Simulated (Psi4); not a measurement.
# SVWN5/def2-SVPD (core potential) run of C2H3In (SMILES C#[C][InH2])

What is the vertical electron affinity of C2H3In at SVWN5/def2-SVPD (core potential)? 

Program for the calculation: Psi4 1.11.

3 further runs of the same task are left out: 3 set aside as unsound or not needed. Runs told in other sessions of the task aren't counted.

### 1 The system as given

C2H3In: 6 atoms, total charge 0, spin state singlet. SMILES: `C#[C][InH2]`. The coordinates come from a PBE0-D4/def2-TZVP relaxation.

Bond lengths: C1–C2 1.210 Å, C2–In3 2.097 Å, C1–H4 1.067 Å, In3–H5 1.713 Å, In3–H6 1.713 Å. Angles: C1–C2–In3 180.0°, C2–C1–H4 180.0°, C2–In3–H5 117.0°, C2–In3–H6 117.0°, H5–In3–H6 126.0°.

### 2 A single-point energy at SVWN5/def2-SVPD (core potential)

The input, job.in:

```
memory 2200 mb

molecule mol {
  0 1
  C     -0.186600    -1.928000     0.015100
  C     -0.070400    -0.723400     0.005900
  In     0.131900     1.363900    -0.010600
  H     -0.289000    -2.989600     0.023300
  H      0.673500     2.081500    -1.468800
  H     -0.259400     2.195500     1.435000
  symmetry c1
}

set basis def2-SVPD
set puream true
set e_convergence 1e-09
set d_convergence 1e-08
set scf_type pk
set dft_radial_points 99
set dft_spherical_points 590

E, wfn = energy("scf", dft_functional={"name": "SVWN5", "x_functionals": {"LDA_X": {}}, "c_functionals": {"LDA_C_VWN": {}}}, return_wfn=True)
```

Launch:

```console
$ psi4 -n 1 job.in job.out
```

job.out:

```text
[...]
    !!!  WARNING: ECP capability is in beta. Please check occupations closely.  !!!
[...]
  Running in c1 symmetry.
[...]
  Nuclear repulsion =   91.358346393140707
[...]
  Multiplicity = 1
[...]
  Nalpha       = 18
  Nbeta        = 18
[...]
    Number of basis functions: 96
[...]
   @RKS iter   1:  -266.44599874557923   -5.99505e-01   9.26401e-03 DIIS/ADIIS
[...]
   @RKS iter  12:  -266.93265076712572   -3.01270e-12   3.39443e-09 DIIS
[...]
    Orbital Energies [Eh]
    ---------------------
    Doubly Occupied:
       1A     -9.793543     2A     -9.785314     3A     -4.481455
       4A     -2.932267     5A     -2.920572     6A     -2.920124
       7A     -0.709450     8A     -0.703100     9A     -0.700475
      10A     -0.699400    11A     -0.698640    12A     -0.652994
      13A     -0.480810    14A     -0.417804    15A     -0.298829
      16A     -0.281967    17A     -0.263563    18A     -0.248872
[...]
  @RKS Final Energy:  -266.93265076712572
   => Energetics <=
    Nuclear Repulsion Energy =             91.3583463931407067
    One-Electron Energy =                -619.8226497346745418
    Two-Electron Energy =                 288.9536011208543869
    DFT Exchange-Correlation Energy =     -27.4219485464462061
    Empirical Dispersion Energy =           0.0000000000000000
    VV10 Nonlocal Energy =                  0.0000000000000000
    Total Energy =                       -266.9326507671257218
[...]
 Multipole Moments:
 ------------------------------------------------------------------------------------
     Multipole            Electronic (a.u.)      Nuclear  (a.u.)        Total (a.u.)
 ------------------------------------------------------------------------------------
 L = 1.  Multiply by 2.5417464519 to convert [e a0] to [Debye]
 Dipole X            :          3.2976406           -3.2900290            0.0076116
 Dipole Y            :         34.0720768          -33.9949526            0.0771242
 Dipole Z            :         -0.2662261            0.2657071           -0.0005190
 Magnitude           :                                                    0.0775007
[...]
```

It took 14 s on 1 thread of AMD EPYC 7R43 (Zen 3), shared host; peak memory 0.59 GiB.

### 3 The doublet anion: energy and gradient at USVWN5/def2-SVPD (core potential)

The input, calc.py:

```python
import psi4

psi4.set_memory('2200 MB')
psi4.set_num_threads(1)
psi4.core.set_output_file('c2h3in.out', False)

geom = psi4.geometry("""
-1 2
C     -0.186600    -1.928000     0.015100
C     -0.070400    -0.723400     0.005900
In     0.131900     1.363900    -0.010600
H     -0.289000    -2.989600     0.023300
H      0.673500     2.081500    -1.468800
H     -0.259400     2.195500     1.435000
units angstrom
symmetry c1
no_reorient
no_com
""")

options = {'basis': 'def2-SVPD', 'reference': 'uks', 'puream': True, 'e_convergence': 1e-09, 'd_convergence': 1e-08, 'scf_type': 'pk', 'dft_radial_points': 99, 'dft_spherical_points': 590, 'maxiter': 100}
psi4.set_options(options)

e, wfn = psi4.gradient('scf', dft_functional={"name": "SVWN5", "x_functionals": {"LDA_X": {}}, "c_functionals": {"LDA_C_VWN": {}}}, molecule=geom, return_wfn=True)
psi4.oeprop(wfn, 'WIBERG_LOWDIN_INDICES', 'MULLIKEN_CHARGES', 'DIPOLE')
print('gradient / Eh bohr^-1')
print(e.np.round(6))
print(f'energy = {wfn.energy():.10f} Eh')
for k, v in sorted(psi4.core.scalar_variables().items()):
    print(f'{k:45s} {v:18.10f}')
```

Launch:

```console
$ python calc.py
```

c2h3in.out, cut to the lines that bear on the results:

```text
[...]
    !!!  WARNING: ECP capability is in beta. Please check occupations closely.  !!!
[...]
  Running in c1 symmetry.
[...]
  Nuclear repulsion =   91.358346393140678
[...]
  Multiplicity = 2
[...]
  Nalpha       = 19
  Nbeta        = 18
[...]
    Number of basis functions: 96
[...]
   @UKS iter   1:  -266.28286677449671   -4.44956e-01   1.03261e-02 ADIIS/DIIS
[...]
   @UKS iter  14:  -266.95527397437223   -2.21689e-12   2.38917e-09 DIIS
[...]
   @S^2 Observed:                7.515649247E-01
[...]
  @UKS Final Energy:  -266.95527397437223
   => Energetics <=
    Nuclear Repulsion Energy =             91.3583463931406783
    One-Electron Energy =                -627.0376943723574641
    Two-Electron Energy =                 296.3340484129314518
    DFT Exchange-Correlation Energy =     -27.6099744080869094
    Empirical Dispersion Energy =           0.0000000000000000
    VV10 Nonlocal Energy =                  0.0000000000000000
    Total Energy =                       -266.9552739743722327
  UHF NO Occupations:
  HONO-2 :   17  A 1.9998690
  HONO-1 :   18  A 1.9996040
[...]
  -Total Gradient:
     Atom            X                  Y                   Z
    ------   -----------------  -----------------  -----------------
       1        0.004052875815     0.041943240166    -0.000325134478
       2       -0.004917701842    -0.050875514429     0.000390652161
       3       -0.000028009051    -0.000273623638     0.000011268284
       4        0.001162935345     0.012042063237    -0.000091813639
       5       -0.000832206032    -0.001333224920     0.002177437265
       6        0.000562160489    -0.001502458911    -0.002162412145
[...]
 Multipole Moments:
 ------------------------------------------------------------------------------------
     Multipole            Electronic (a.u.)      Nuclear  (a.u.)        Total (a.u.)
 ------------------------------------------------------------------------------------
 L = 1.  Multiply by 2.5417464519 to convert [e a0] to [Debye]
[...]
```

Standard output:

```text
gradient / Eh bohr^-1
[[ 4.0530e-03  4.1943e-02 -3.2500e-04]
 [-4.9180e-03 -5.0876e-02  3.9100e-04]
 [-2.8000e-05 -2.7400e-04  1.1000e-05]
 [ 1.1630e-03  1.2042e-02 -9.2000e-05]
 [-8.3200e-04 -1.3330e-03  2.1770e-03]
 [ 5.6200e-04 -1.5020e-03 -2.1620e-03]]
energy = -266.9552739744 Eh
CURRENT ENERGY                                   -266.9552739744
CURRENT REFERENCE ENERGY                         -266.9552739744
DD SOLVATION ENERGY                                 0.0000000000
DFT FUNCTIONAL TOTAL ENERGY                      -266.9552739744
DFT TOTAL ENERGY                                 -266.9552739744
DFT VV10 ENERGY                                     0.0000000000
DFT XC ENERGY                                     -27.6099744081
GRID ELECTRONS ALPHA                               18.9999999461
GRID ELECTRONS BETA                                18.0000001454
GRID ELECTRONS TOTAL                               37.0000000915
NUCLEAR REPULSION ENERGY                           91.3583463931
ONE-ELECTRON ENERGY                              -627.0376943724
PCM POLARIZATION ENERGY                             0.0000000000
PE ENERGY                                           0.0000000000
SCF ITERATION ENERGY                             -266.9552739744
SCF ITERATIONS                                     14.0000000000
SCF TOTAL ENERGY                                 -266.9552739744
TWO-ELECTRON ENERGY                               296.3340484129
XC GRID RADIAL POINTS                              99.0000000000
XC GRID SPHERICAL POINTS                          590.0000000000
XC GRID TOTAL POINTS                           337475.0000000000
```

It took 35 s on 1 thread of AMD EPYC 7R43 (Zen 3), shared host; peak memory 0.58 GiB.

### 4 Summary of results

Level: SVWN5/def2-SVPD (core potential).

| quantity | value |
| --- | --- |
| singlet C2H3In: total energy | -266.93265 Eh |
| singlet C2H3In: dipole moment | 0.20 D |
| singlet C2H3In: HOMO energy | -6.77 eV |
| singlet C2H3In: LUMO energy | -3.03 eV |
| singlet C2H3In: HOMO–LUMO gap | 3.74 eV |
| doublet anion: total energy | -266.95527 Eh |
| doublet anion: HOMO energy (highest over α and β) | 1.79 eV |
| doublet anion: LUMO energy (lowest over α and β) | 2.44 eV |
| doublet anion: ⟨S²⟩ | 0.752 |
| doublet anion: largest force on an atom | 2.628 eV/Å |
| vertical electron affinity (to the doublet anion) | 0.616 eV |

In words: At fixed nuclei the extra electron is bound by 0.62 eV (59.4 kJ/mol). With no_com the log's rotational constants are taken about the origin, not the centre of mass, so they aren't the molecule's. The HOMO (doublet anion) lies at positive energy, 1.79 eV, from the functional's self-interaction, a short basis or an electron that isn't bound; only total energies against the neutral tell.
